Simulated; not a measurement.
# ScAl: the cost of one run

Program: an electronic-structure code. Level of theory: reference: DFT r2SCAN, plane waves, PAW, scalar-relativistic, no spin polarisation. These are calculated values, not measurements.

### 1 The structure to begin with

Symmetry: Fm-3m, No. 225, cubic system. The conventional cell has a = 5.242 Å, b = 5.242 Å, c = 5.242 Å, α = 90.00°, β = 90.00°, γ = 90.00°. Sc (site symmetry m-3m) is surrounded by 6 Al at 2.62 Å. Around Al (site symmetry m-3m) lie 6 Sc at 2.62 Å.

Coordinates:

```xyz
2
Lattice="0.0000 2.6211 2.6211 2.6211 0.0000 2.6211 2.6211 2.6211 0.0000" Properties=species:S:1:pos:R:3 pbc="T T T"
Sc    0.0000    0.0000    0.0000
Al    2.6211    2.6211    2.6211
```

### 2 The reference run

File input.yaml:

```yaml
crystal:
  lattice:
    - [0.0, 2.621121, 2.621121]
    - [2.621121, 0.0, 2.621121]
    - [2.621121, 2.621121, 0.0]
  atoms:
    - { symbol: Sc, position: [0.0, 0.0, 0.0] }
    - { symbol: Al, position: [0.5, 0.5, 0.5] }
  symmetry: { tolerance: 0.0003 }
kpoints:
  mp_grid: { grid: [6, 6, 6], shift: [0, 0, 0] }
magnetization:
  spin_polarized: false
scf:
  occupations: { method: gaussian, width: 0.0816 }
hamiltonian:
  pseudopotentials: { kind: paw }
  xc: r2scan
basis:
  ecutwfc: 500
output:
  forces: true
  stress: true
  eigenvalues: true
relax:
  max_steps: 40
  cell: {}
```

Command:

```bash
dft run input.yaml --threads 1 --pin off --max-ram 2560MiB --backend cpu --events-out ev --progress --plain --runs-dir out
```

What time and memory should one allow on 1 thread of Arm Neoverse V1, shared host?

About 11 s, with a peak of 0.41 GiB.
